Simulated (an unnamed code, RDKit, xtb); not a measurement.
**Isomers of C2H11NSi2, a sample narrowed down**

A sample of isomers of C2H11NSi2 is drawn. Aim: find which of them has the lowest free energy at 298.15 K, then its properties. The sample is small against all isomers, and the most stable one of this formula need not be in it.

Plan: many cheap relaxations first (GFN2-xTB), then density-functional screening, relaxation at PBE-D3(BJ)/def2-SVP, vibrations (at GFN2-xTB) and a final energy. The numbers are computed, not measured.

## Step 1: Possible bonding patterns

Isomers were taken from a list of plausible structures; this is a sample, not all of them. That gives 14 candidates.

```tsv
label	SMILES	spin
c147	CN(C)[SiH2][SiH3]	singlet
c313	C[SiH2]N[SiH2]C	singlet
c431	CCN[SiH2][SiH3]	singlet
c435	[SiH3]CCN[SiH3]	singlet
c468	NCC[SiH2][SiH3]	singlet
c544	CN[SiH2]C[SiH3]	singlet
c599	C[SiH2]CN[SiH3]	singlet
c658	CC[Si@H](N)[SiH3]	singlet
c660	CC[SiH2][SiH2]N	singlet
c661	CC[SiH2]N[SiH3]	singlet
c744	CN[SiH2][SiH2]C	singlet
c815	N[SiH2]CC[SiH3]	singlet
c816	C[SiH](C)[SiH2]N	singlet
c941	C[Si@H](N)C[SiH3]	singlet
```

Candidates are built by distance geometry, with a force field where one applies, in up to four conformers (letters a to d).

## Step 2: Cheap relaxation of all starts

All 51 starts are relaxed the same way. One of them, c660d (taken from a list of plausible isomers, embedded by distance geometry and MMFF94), in full:

start.xyz

```xyz
16
c660d
C      2.225133    -0.287167    -1.125362
C      1.761488    -1.682676    -1.030959
N     -2.977646    -1.112703     0.321146
Si     0.264822    -1.997700     0.152571
Si    -1.575776    -0.957232    -0.665067
H      2.577258     0.108555    -0.137769
H      3.113204    -0.236530    -1.799019
H      1.498305     0.417801    -1.473966
H      2.620090    -2.330473    -0.693469
H      1.487893    -2.044892    -2.026809
H      0.657461    -1.453907     1.491015
H      0.105673    -3.496098     0.306553
H     -2.005806    -1.476656    -2.024101
H     -1.377155     0.555441    -0.772406
H     -3.791277    -0.691991    -0.121100
H     -2.827497    -0.638386     1.216367
```

Launch:

```bash
$ xtb start.xyz --gfn 2 --opt
```

Output, cut to the lines that bear on the results:

```text
* xtb version 6.7.1
[...]
          :  # basis functions                  43          :
[...]
          :  # electrons                        32          :
[...]
          :  Hamiltonian                  GFN2-xTB          :
[...]
          :  net charge                          0          :
          :  unpaired electrons                  0          :
[...]
   *** convergence criteria satisfied after 13 iterations ***
[...]
   *** GEOMETRY OPTIMIZATION CONVERGED AFTER 23 ITERATIONS ***
[...]
   *** convergence criteria satisfied after 3 iterations ***
[...]
         ::                     SUMMARY                     ::
         :::::::::::::::::::::::::::::::::::::::::::::::::::::
         :: total energy             -16.266608535651 Eh    ::
         :: gradient norm              0.000814265010 Eh/a0 ::
         :: HOMO-LUMO gap              4.448541827587 eV    ::
         ::.................................................::
         :: SCC energy               -16.472438651502 Eh    ::
         :: -> isotropic ES            0.033237290136 Eh    ::
         :: -> anisotropic ES          0.006139815371 Eh    ::
         :: -> anisotropic XC          0.006915780019 Eh    ::
         :: -> dispersion             -0.010354236469 Eh    ::
         :: repulsion energy           0.205830115851 Eh    ::
         :: add. restraining           0.000000000000 Eh    ::
         :: total charge               0.000000000000 e     ::
         :::::::::::::::::::::::::::::::::::::::::::::::::::::
[...]
        16        2.0000           -0.3566143              -9.7040 (HOMO)
        17                         -0.1931334              -5.2554 (LUMO)
[...]
          | TOTAL ENERGY              -16.266608535651 Eh   |
          | GRADIENT NORM               0.000814265010 Eh/α |
          | HOMO-LUMO GAP               4.448541827587 eV   |
           -------------------------------------------------
[...]
```

## Step 3: Distinct minima at GFN2-xTB

51 of the 51 relaxations converged. 51 distinct structures remain, the lowest 22 here:

```tsv
label	start	SMILES after	spin	energy (kcal/mol)
c661b	drawn	CC[SiH2]N[SiH3]	singlet	0.0
c661d	drawn	CC[SiH2]N[SiH3]	singlet	0.0
c661a	drawn	CC[SiH2]N[SiH3]	singlet	0.1
c661c	drawn	CC[SiH2]N[SiH3]	singlet	0.7
c313b	drawn	C[SiH2]N[SiH2]C	singlet	3.3
c313a	drawn	C[SiH2]N[SiH2]C	singlet	3.4
c313c	drawn	C[SiH2]N[SiH2]C	singlet	4.6
c435c	drawn	[SiH3]CCN[SiH3]	singlet	14.9
c435a	drawn	[SiH3]CCN[SiH3]	singlet	15.3
c435d	drawn	[SiH3]CCN[SiH3]	singlet	15.5
c435b	drawn	[SiH3]CCN[SiH3]	singlet	16.3
c431c	drawn	CCN[SiH2][SiH3]	singlet	20.7
c431a	drawn	CCN[SiH2][SiH3]	singlet	21.4
c599d	drawn	C[SiH2]CN[SiH3]	singlet	21.8
c599a	drawn	C[SiH2]CN[SiH3]	singlet	22.1
c599b	drawn	C[SiH2]CN[SiH3]	singlet	22.2
c147a	drawn	CN(C)[SiH2][SiH3]	singlet	22.2
c431b	drawn	CCN[SiH2][SiH3]	singlet	22.3
c544a	drawn	CN[SiH2]C[SiH3]	singlet	22.4
c599c	drawn	C[SiH2]CN[SiH3]	singlet	22.4
c544c	drawn	CN[SiH2]C[SiH3]	singlet	22.8
c431d	drawn	CCN[SiH2][SiH3]	singlet	23.0
```

## Step 4: Screening with a density functional

A choice of the minima (the low ones first, few conformers of a pattern, up to a cap) and the lowest that fell apart get a single point at r2SCAN-D4/def2-SVP on the tight-binding geometry, and one at HF/STO-3G for comparison. The lowest singlets are also tried as triplets at the same geometry (label ending in t). Within 30 kcal/mol but not screened, among others: c661a, c661c, c313c, c435d, c435b, c599b, c431b, c599c, c431d, c544d and 18 more. The first, c661b:

input.yaml

```yaml
basis:
  gaussian: {orbitals: def2-SVP}
crystal:
  periodic: [false, false, false]
  atoms:
    - {symbol: C, position_ang: [-0.146472, 0.438518, 0.247984]}
    - {symbol: C, position_ang: [-0.199594, -0.745089, -0.711148]}
    - {symbol: N, position_ang: [2.185112, -2.044214, 0.470759]}
    - {symbol: Si, position_ang: [0.532945, -2.334780, 0.024426]}
    - {symbol: Si, position_ang: [3.480583, -1.339059, -0.441054]}
    - {symbol: H, position_ang: [0.881972, 0.649309, 0.531752]}
    - {symbol: H, position_ang: [-0.710249, 0.223095, 1.153193]}
    - {symbol: H, position_ang: [-0.567180, 1.333236, -0.210248]}
    - {symbol: H, position_ang: [0.331306, -0.484775, -1.628203]}
    - {symbol: H, position_ang: [-1.236803, -0.926060, -0.998343]}
    - {symbol: H, position_ang: [-0.144961, -2.709662, 1.271211]}
    - {symbol: H, position_ang: [0.414705, -3.419761, -0.962988]}
    - {symbol: H, position_ang: [2.496539, -2.609370, 1.244037]}
    - {symbol: H, position_ang: [2.991730, -0.095504, -1.032285]}
    - {symbol: H, position_ang: [3.956384, -2.233919, -1.504298]}
    - {symbol: H, position_ang: [4.551751, -1.093438, 0.526765]}
hamiltonian: {xc: {name: r2SCAN}, dispersion: d4}
scf: {lower_state_search: off}
```

Launch:

```bash
$ dft run input.yaml --threads 4 --pin off --max-ram 7830MiB --events-out events.jsonl --progress --plain --runs-dir runs
```

Output, cut to the lines that bear on the results:

```text
Warning: RAYON_NUM_THREADS=4 ignored (pool sized by the plan → 4); use --threads N
Functional definition: r2SCAN
  name "r2SCAN"
[...]
1518 factors; their error is unknown
[...]
mean field -19488.36099406 eV, -716.1840568461 hartree, gradient 7.2e-6 eV, S^2 0.000000; 0 other end points of the search recorded, 0 dependent functions left out
reference -19488.36100662 eV, -716.1840573078 hartree; 29, 29 occupied and 104, 104 virtual orbitals, 1518 factors
Total energy: -19488.45965673 eV, -716.1876826324 hartree
Checks for a lower state left out: stability, starts, cluster_reference, orbital_swaps, neighbouring_geometries, increment
```

Run time: 1.9 s. Hardware: 4 threads of Arm Neoverse V1, shared host; peak memory 0.17 GiB.

Relative energies in kcal/mol, each column from its lowest structure that stays in one piece:

```tsv
label	SMILES	spin	GFN2-xTB	HF/STO-3G	r2SCAN-D4/def2-SVP
c313b	C[SiH2]N[SiH2]C	singlet	3.3	0.2	0.0
c313a	C[SiH2]N[SiH2]C	singlet	3.4	0.0	0.9
c941b	C[Si@H](N)C[SiH3]	singlet	26.8	12.8	10.3
c661b	CC[SiH2]N[SiH3]	singlet	0.0	12.9	12.3
c661d	CC[SiH2]N[SiH3]	singlet	0.0	13.1	12.5
c815b	N[SiH2]CC[SiH3]	singlet	24.1	28.2	27.5
c815c	N[SiH2]CC[SiH3]	singlet	24.0	28.0	28.2
c544c	CN[SiH2]C[SiH3]	singlet	22.8	26.4	28.4
c544a	CN[SiH2]C[SiH3]	singlet	22.4	26.1	29.5
c599a	C[SiH2]CN[SiH3]	singlet	22.1	28.2	33.7
c599d	C[SiH2]CN[SiH3]	singlet	21.8	29.6	34.9
c431c	CCN[SiH2][SiH3]	singlet	20.7	31.7	37.8
c431a	CCN[SiH2][SiH3]	singlet	21.4	32.4	37.9
c435c	[SiH3]CCN[SiH3]	singlet	14.9	35.5	39.2
c435a	[SiH3]CCN[SiH3]	singlet	15.3	35.7	40.1
c147a	CN(C)[SiH2][SiH3]	singlet	22.2	35.1	44.9
c313bt	C[SiH2]N[SiH2]C	triplet	–	–	138.3
c941bt	C[Si@H](N)C[SiH3]	triplet	–	–	156.3
```

Measured from c313b, GFN2-xTB misplaces c435a by 28 kcal/mol against r2SCAN-D4/def2-SVP, so minima dropped on its energies alone could hide the lowest isomer.

(Part 1 of 3 ends here.)
